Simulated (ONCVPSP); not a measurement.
# An ONCV potential for Al, from input to tests

Do these settings give a usable potential? It is generated, then checked for transferability, scattering, ghosts and hardness.

Method: ONCVPSP 4.0.1, BLYP, scalar-relativistic.

## (1) The atom and the settings

Typed settings, in words:

| Item | Value |
| --- | --- |
| element | aluminium (Al, Z = 13) |
| type | optimised norm-conserving Vanderbilt (ONCV) |
| frozen core | [Ne] |
| valence charge | 3 |
| reference configuration | 3s2 3p1 |
| partial waves | 3s: rc 1.90 bohr, ncon 5, nbas 9, qcut 3.3 1/bohr, 2 projectors, debl 1.5 Ha; 3p: rc 2.90 bohr, ncon 4, nbas 8, qcut 3 1/bohr, 2 projectors, debl 0.6 Ha; d scattering state at 0.2 Ha: rc 3.00 bohr, ncon 3, nbas 5, qcut 3.2 1/bohr, 3 projectors, debl 0.5 Ha |
| local potential | polynomial inside 1.40 bohr (lpopt 5, dvloc0 -1 Ha) |
| core correction | Teter function, fcfact 5.5, rcfact 1.25 |

The outer shells as boxes (Hund's rule for the drawing; the calculation is spin-unpolarised):

```
[Ne] core
3s [↑↓]
3p [↑ ][  ][  ]
```

The nodes and maxima of the atom's own shells, from an earlier all-electron run, set the scale for the radii.

All-electron outer shells of the reference configuration (BLYP, scalar-relativistic, ld1.x):

| shell | level (eV) | outermost node (bohr) | outermost maximum (bohr) |
| --- | --- | --- | --- |
| 2s | -107.94 | 0.16 | 0.50 |
| 2p | -69.61 | – | 0.43 |
| 3s | -7.63 | 0.80 | 2.06 |
| 3p | -2.56 | 0.82 | 2.64 |

## (2) Generation

Contents of Al.dat:

```
# ATOM AND REFERENCE CONFIGURATION
# atsym  z   nc   nv     iexc    psfile
  Al 13.00    3    2  -106131      upf
#
#   n    l    f
    1    0    2.00
    2    0    2.00
    2    1    6.00
    3    0    2.00
    3    1    1.00
#
# PSEUDOPOTENTIAL AND OPTIMIZATION
# lmax
    2
#
#   l,   rc,      ep,       ncon, nbas, qcut
    0    1.90    0.00    5    9    3.30
    1    2.90    0.00    4    8    3.00
    2    3.00    0.20    3    5    3.20
#
# LOCAL POTENTIAL
# lloc, lpopt,  rc(5),   dvloc0
    4    5    1.40   -1.00
#
# VANDERBILT-KLEINMAN-BYLANDER PROJECTORs
# l, nproj, debl
    0    2    1.50
    1    2    0.60
    2    3    0.50
#
# MODEL CORE CHARGE
# icmod, fcfact, rcfact
    3    5.50    1.25
#
# LOG DERIVATIVE ANALYSIS
# epsh1, epsh2, depsh
   -2.00    5.00    0.02
#
# OUTPUT GRID
# rlmax, drl
    6.00    0.01
#
# TEST CONFIGURATIONS
# ncnf
    4
# nvcnf
#   n    l    f
    2
    3    0    2.00
    3    1    0.00
#
    2
    3    0    1.00
    3    1    0.00
#
    2
    3    0    2.00
    3    1    0.50
#
    2
    3    0    0.00
    3    1    3.00
#
```

Started as:

```sh
$ oncvpsp.x < Al.dat > Al.out
```

The output, Al.out (without the consistency checks and plot data):

```text
ONCVPSP  (Optimized Norm-Conservinng Vanderbilt PSeudopotential)
scalar-relativistic version 4.0.1

#   n    l    f        energy (Ha)
    1    0    2.00    -5.5576224E+01
    2    0    2.00    -3.9666693E+00
    2    1    6.00    -2.5582208E+00
    3    0    2.00    -2.8042332E-01
    3    1    1.00    -9.4202900E-02

Reference configufation results
  iterations    29
  all-electron total energy (Ha)   -2.42835584D+02

Begin loop to  construct optimized pseudo wave functions
and semi-local pseudopoentials for all angular momenta

   Wellstate for l =  0  n =  4
     eigenvalue =   1.2196
     asymptotic potential =   1.7196
     half-point radius =  3.1240

Calculating optimized projector #   1

 for l=   0

    Fraction of norm inside rc  0.287347
    Optimizing pswf for qcut=   3.30 a_B^-1,  ecut=   5.45 Ha
    Residual kinetic energy error=  1.28D-03 Ha

    Energy error per electron        Cutoff
         Ha          eV             Ha
         0.01000     0.27211        3.41
         0.00100     0.02721        5.73
         0.00010     0.00272       20.81
         0.00001     0.00027       49.64

Calculating optimized projector #   2

 for l=   0

    Fraction of norm inside rc  0.247555
    Optimizing pswf for qcut=   3.30 a_B^-1,  ecut=   5.45 Ha
    Residual kinetic energy error=  1.67D-02 Ha

    Energy error per electron        Cutoff
         Ha          eV             Ha
         0.01000     0.27211        6.00
         0.00100     0.02721       44.98
         0.00010     0.00272       78.83
         0.00001     0.00027       87.62

   Wellstate for l =  1  n =  4
     eigenvalue =   0.5058
     asymptotic potential =   1.0058
     half-point radius =  5.1661

Calculating optimized projector #   1

 for l=   1

    Fraction of norm inside rc  0.415637
    Optimizing pswf for qcut=   2.99 a_B^-1,  ecut=   4.48 Ha
    Residual kinetic energy error=  3.42D-06 Ha

    Energy error per electron        Cutoff
         Ha          eV             Ha
         0.01000     0.27211        1.31
         0.00100     0.02721        2.15
         0.00010     0.00272        2.85
         0.00001     0.00027        3.87

Calculating optimized projector #   2

 for l=   1

    Fraction of norm inside rc  0.294393
    Optimizing pswf for qcut=   2.99 a_B^-1,  ecut=   4.48 Ha
    Residual kinetic energy error=  2.40D-05 Ha

    Energy error per electron        Cutoff
         Ha          eV             Ha
         0.01000     0.27211        1.96
         0.00100     0.02721        2.59
         0.00010     0.00272        3.43
         0.00001     0.00027        7.31

   Wellstate for l =  2  n =  3
     eigenvalue =   0.2000
     asymptotic potential =   0.7000
     half-point radius =  5.3693

   Wellstate for l =  2  n =  4
     eigenvalue =   0.7000
     asymptotic potential =   1.2000
     half-point radius =  5.4678

   Wellstate for l =  2  n =  5
     eigenvalue =   1.2000
     asymptotic potential =   1.7000
     half-point radius =  6.0729

Calculating optimized projector #   1

 for l=   2

    Fraction of norm inside rc  0.392053
    Optimizing pswf for qcut=   3.21 a_B^-1,  ecut=   5.14 Ha
    Residual kinetic energy error=  1.96D-04 Ha

    Energy error per electron        Cutoff
         Ha          eV             Ha
         0.01000     0.27211        2.69
         0.00100     0.02721        4.21
         0.00010     0.00272        6.05
         0.00001     0.00027       12.50

Calculating optimized projector #   2

 for l=   2

    Fraction of norm inside rc  0.395882
    Optimizing pswf for qcut=   3.21 a_B^-1,  ecut=   5.14 Ha
    Residual kinetic energy error=  3.64D-03 Ha

    Energy error per electron        Cutoff
         Ha          eV             Ha
         0.01000     0.27211        4.39
         0.00100     0.02721        5.99
         0.00010     0.00272       10.92
         0.00001     0.00027       13.46

Calculating optimized projector #   3

 for l=   2

    Fraction of norm inside rc  0.231121
    Optimizing pswf for qcut=   3.21 a_B^-1,  ecut=   5.14 Ha
    Residual kinetic energy error=  1.31D-02 Ha

    Energy error per electron        Cutoff
         Ha          eV             Ha
         0.01000     0.27211        5.25
         0.00100     0.02721        7.08
         0.00010     0.00272       16.26
         0.00001     0.00027       21.19

Construct Vanderbilt / Kleinmman-Bylander projectors

B matrix Hermiticity error, ll=   0
   1   2    6.7274E-05

  Orthonormal projector coefficients  6.3718E+00  1.3979E+00

B matrix Hermiticity error, ll=   1
   1   2    1.5060E-05

  Orthonormal projector coefficients  2.0265E+00  1.4906E-01

B matrix Hermiticity error, ll=   2
   1   2    9.8343E-06
   1   3   -1.2987E-05
   2   3    1.2267E-05

  Orthonormal projector coefficients -1.9365E+00  8.4877E-01 -4.5210E-01

Model core correction analysis
  based on d2Exc/dn_idn_j

d2excae - all-electron derivatives

   -3.338147D-02   -2.523047D-02
   -2.522951D-02   -2.547341D-02

d2excps - pseudofunction derivatives with no core correction

   -3.929276D-02   -2.769720D-02
   -2.770056D-02   -2.653195D-02

rms 2nd derivative error    3.473280E-03

rmatch, rhocmatch    1.4031    0.3502

Teter function model core charge with specified parameters

d2excps - pseudofunction derivatives with core correction

   -3.678740D-02   -2.671792D-02
   -2.671856D-02   -2.607705D-02

rms 2nd derivative error    2.024504E-03

Pseudoatom total energy   -1.955438

Diagnostic tests using Vanderbilt-Kleinman-Bylander pseudopotentials
  1 or more projectors used as specified by nproj input data

   l    rcore       rmatch      e in        delta e   norm test  slope test

   0   1.9036093   1.9614070  -0.2804233  -0.0000008   1.0000156   0.9999939
   0   1.9036093   1.9614070   1.2195767   0.0000012   1.0001390   1.0001390

   1   2.9109480   2.9993307  -0.0942029  -0.0000001   1.0000092   1.0000147
   1   2.9109480   2.9993307   0.5057971   0.0000001   1.0000574   1.0000574

   2   3.0173266   3.1089392   0.2000000  -0.0000240   1.0000078   1.0000078
   2   3.0173266   3.1089392   0.7000000  -0.0000033   1.0000165   1.0000165
   2   3.0173266   3.1089392   1.2000000  -0.0000179   1.0001086   1.0001086

 Testing for bound ghosts
   n   l    E NL Schr. Eq   E Basis Diag.   E Cutoff

   1   0       -0.280424       -0.271390     95.66

   2   1       -0.094203       -0.091218     35.56

 Testing for highly-localized positive-energy ghosts
       l    <radius>/rc     E Basis Diag.   E Cutoff

       0        0.574606        3.274698     95.66  WARNING - GHOST(+)

Test configuration 0

   n   l     f        eae           eps        diff
   1   0  2.0000  -55.57622378
   2   0  2.0000   -3.96666930
   2   1  6.0000   -2.55822080
   3   0  2.0000   -0.28042332   -0.28042413   -8.08D-07
   3   1  1.0000   -0.09420290   -0.09420304   -1.45D-07

    Total energies and differences
      AE_ref= -2.42835584D+02  AE_tst= -2.42835584D+02  dif=  0.00D+00
      PS_ref= -1.95543776D+00  PS_tst= -1.95543776D+00  dif=  0.00D+00
      PSP excitation error=  0.00D+00

Test configuration 1

   n   l     f        eae           eps        diff
   1   0  2.0000  -55.88869007
   2   0  2.0000   -4.27336485
   2   1  6.0000   -2.86530731
   3   0  2.0000   -0.54095906   -0.54064310    3.16D-04

    Total energies and differences
      AE_ref= -2.42835584D+02  AE_tst= -2.42628799D+02  dif=  2.07D-01
      PS_ref= -1.95543776D+00  PS_tst= -1.74867349D+00  dif=  2.07D-01
      PSP excitation error=  2.04D-05

Test configuration 2

   n   l     f        eae           eps        diff
   1   0  2.0000  -56.35509083
   2   0  2.0000   -4.72514014
   2   1  6.0000   -3.31715001
   3   0  1.0000   -0.87623424   -0.87200092    4.23D-03

    Total energies and differences
      AE_ref= -2.42835584D+02  AE_tst= -2.41922654D+02  dif=  9.13D-01
      PS_ref= -1.95543776D+00  PS_tst= -1.04432604D+00  dif=  9.11D-01
      PSP excitation error=  1.82D-03

Test configuration 3

   n   l     f        eae           eps        diff
   1   0  2.0000  -55.71914997
   2   0  2.0000   -4.10759565
   2   1  6.0000   -2.69930096
   3   0  2.0000   -0.40325608   -0.40318104    7.50D-05
   3   1  0.5000   -0.20439689   -0.20438051    1.64D-05

    Total energies and differences
      AE_ref= -2.42835584D+02  AE_tst= -2.42761630D+02  dif=  7.40D-02
      PS_ref= -1.95543776D+00  PS_tst= -1.88148328D+00  dif=  7.40D-02
      PSP excitation error= -7.25D-07

Test configuration 4

   n   l     f        eae           eps        diff
   1   0  2.0000  -55.70420756
   2   0  2.0000   -4.09156068
   2   1  6.0000   -2.68216162
   3   1  3.0000   -0.13625496   -0.13597678    2.78D-04

    Total energies and differences
      AE_ref= -2.42835584D+02  AE_tst= -2.42446591D+02  dif=  3.89D-01
      PS_ref= -1.95543776D+00  PS_tst= -1.56741903D+00  dif=  3.88D-01
      PSP excitation error=  9.74D-04
```

It took 4.7 s on 1 thread, shared host.

Partial waves on a coarse radial grid (AE all-electron, PS pseudo):

```tsv
r (bohr)	3s AE	3s PS	3p AE	3p PS
0.150	0.0246	0.0244	-0.1236	0.0057
0.300	-0.2409	0.0520	-0.2103	0.0224
0.450	-0.2987	0.0881	-0.2005	0.0492
0.600	-0.2085	0.1365	-0.1337	0.0848
0.750	-0.0552	0.1961	-0.0429	0.1275
0.900	0.1105	0.2644	0.0536	0.1754
1.050	0.2631	0.3403	0.1461	0.2264
1.200	0.3920	0.4219	0.2301	0.2782
1.350	0.4940	0.5022	0.3034	0.3288
1.500	0.5701	0.5714	0.3658	0.3763
1.650	0.6231	0.6232	0.4176	0.4193
1.800	0.6563	0.6563	0.4595	0.4568
1.950	0.6728	0.6728	0.4924	0.4881
2.100	0.6755	0.6755	0.5168	0.5130
2.250	0.6672	0.6672	0.5337	0.5313
2.400	0.6504	0.6504	0.5442	0.5430
2.550	0.6272	0.6272	0.5490	0.5487
2.700	0.5996	0.5996	0.5492	0.5491
2.850	0.5690	0.5690	0.5454	0.5454
3.000	0.5366	0.5366	0.5385	0.5385
3.150	0.5034	0.5034	0.5289	0.5289
3.300	0.4702	0.4702	0.5172	0.5172
3.450	0.4375	0.4375	0.5038	0.5038
3.600	0.4057	0.4057	0.4893	0.4892
3.750	0.3750	0.3750	0.4737	0.4737
3.900	0.3458	0.3458	0.4575	0.4575
```

Densities times 4π (e/bohr³); a dash where the program caps the true core:

```tsv
r (bohr)	pseudo valence	true core	model core
0.150	0.05416	–	1.882
0.450	0.08868	–	1.562
0.750	0.1657	–	1.069
1.050	0.2566	–	0.5937
1.350	0.336	0.47	0.2602
1.650	0.3499	0.09069	0.08549
1.950	0.3008	0.0181	0.01899
2.250	0.2316	0.003717	0.002185
2.550	0.1673	0.0007808	2.748e-05
2.850	0.1163	0.0001672	3.749e-05
3.150	0.07928	3.634e-05	1.978e-05
3.450	0.05349	8.04e-06	3.2e-07
3.750	0.03597	1.832e-06	1.634e-06
```

## (3) The configuration tests of the same run

Excitation and ionisation energies from 3s2 3p1, with the error of the potential.

```csv
valence configuration,charge,ΔE all-electron (eV),error AE − PS (meV)
3s2 3p0,+1,5.627,+0.6
3s1 3p0,+2,24.842,+50
3s2 3p0.5,+0.5,2.012,0.0
3s0 3p3,0,10.585,+27
```

## (4) Logarithmic derivatives

Taken from the files of the generation run. The phase is arctan(r·R′/R) of the radial function R, unwrapped, with energies in Ha. A pole is an energy at which the radial function vanishes at the test radius. The pseudo phase is shifted by a multiple of π to meet the all-electron one at the reference energy. Levels narrower than the energy grid can be missing from the poles. The last column is the largest difference on the grid between −0.5 and +0.5 Ha.

```tsv
channel	radius (bohr)	reference (Ha)	poles AE	poles PS	window around the reference with phases within 0.05 rad (Ha)	largest difference near zero (rad)
s	1.93	-0.28	1.73	1.73, 3.38	below 2.7	0.000
p	2.95	-0.09	0.45, 3.00	0.45, 2.79	below 1.4	0.000
d	3.05	0.20	0.80, 2.81	0.80, 2.77	below 3.4	0.000
```

Phases (rad) along the scan:

```tsv
E (Ha)	s AE	s PS	p AE	p PS
-1.98	1.119	1.114	1.351	1.351
-1.62	1.015	1.010	1.317	1.317
-1.26	0.834	0.831	1.263	1.263
-0.90	0.478	0.476	1.160	1.160
-0.54	-0.177	-0.177	0.864	0.864
-0.18	-0.809	-0.809	-0.550	-0.550
0.18	-1.146	-1.146	-1.390	-1.390
0.54	-1.321	-1.321	-1.615	-1.615
0.90	-1.426	-1.426	-1.803	-1.804
1.26	-1.498	-1.498	-2.344	-2.360
1.62	-1.555	-1.555	-4.096	-4.129
1.98	-1.604	-1.606	-4.486	-4.504
2.34	-1.651	-1.660	-4.605	-4.624
2.70	-1.702	-1.741	-4.671	-4.697
3.06	-1.763	-2.380	-4.720	-4.768
3.42	-1.850	-4.735	-4.767	-4.897
3.78	-1.994	-4.856	-4.829	-6.174
4.14	-2.299	-4.949	-4.945	-7.641
4.50	-3.040	-5.074	-5.403	-7.770
4.86	-3.878	-5.303	-7.266	-7.825
```

## (5) Plane-wave cutoff and ghosts

Read off the output, the cutoffs (Ha) at which the residual kinetic energy of the hardest occupied pseudo-wave falls to 1 and 0.1 mHa per electron: 5.7 Ha and 21 Ha.

The program's own ghost test: no bound ghost flagged; GHOST(+) flagged for s at 89.1 eV.

Cutoff (Ha) at which the first wave of each channel reaches a given error (Ha per electron):

```tsv
error	s	p	d
1.0e-02	3.4	1.3	2.7
3.2e-03	4.6	1.7	3.5
1.0e-03	5.7	2.1	4.2
3.2e-04	10.5	2.5	5.1
1.0e-04	20.8	2.9	6.0
3.2e-05	39.7	3.3	9.0
1.0e-05	49.6	3.9	12.5
```

## (6) What came out

| quantity | value |
| --- | --- |
| cutoffs for 1 and 0.1 mHa per electron, occupied waves | 5.7 Ha and 21 Ha |
| bound ghosts | none found |
| GHOST(+) flags | s at 89 eV |
| largest test error (AE − PS) | +50 meV, for 3s1 3p0 |
| largest phase difference near zero energy, channels read | 0.000 rad |
| rms error of d²Exc/dn², without and with the model core | 3.47 and 2.02 mHa |

**Reading.** By total energies transferability is fair: the largest error is 50 meV on 24.8 eV, for 3s1 3p0. By its cutoff, 5.7 Ha for the looser tolerance, it is soft on the atom at that tolerance. The tighter tolerance needs 21 Ha, and converged work needs a cutoff nearer that. At the looser tolerance the 3s wave is the slowest; 3p needs 2 Ha. The program's ghost test flags no bound state. Near zero energy the phases of the channels with partial waves agree within 0.001 rad. The program also flags highly localised states, GHOST(+) (s). These are tests on the free atom; a crystal test is still owed.
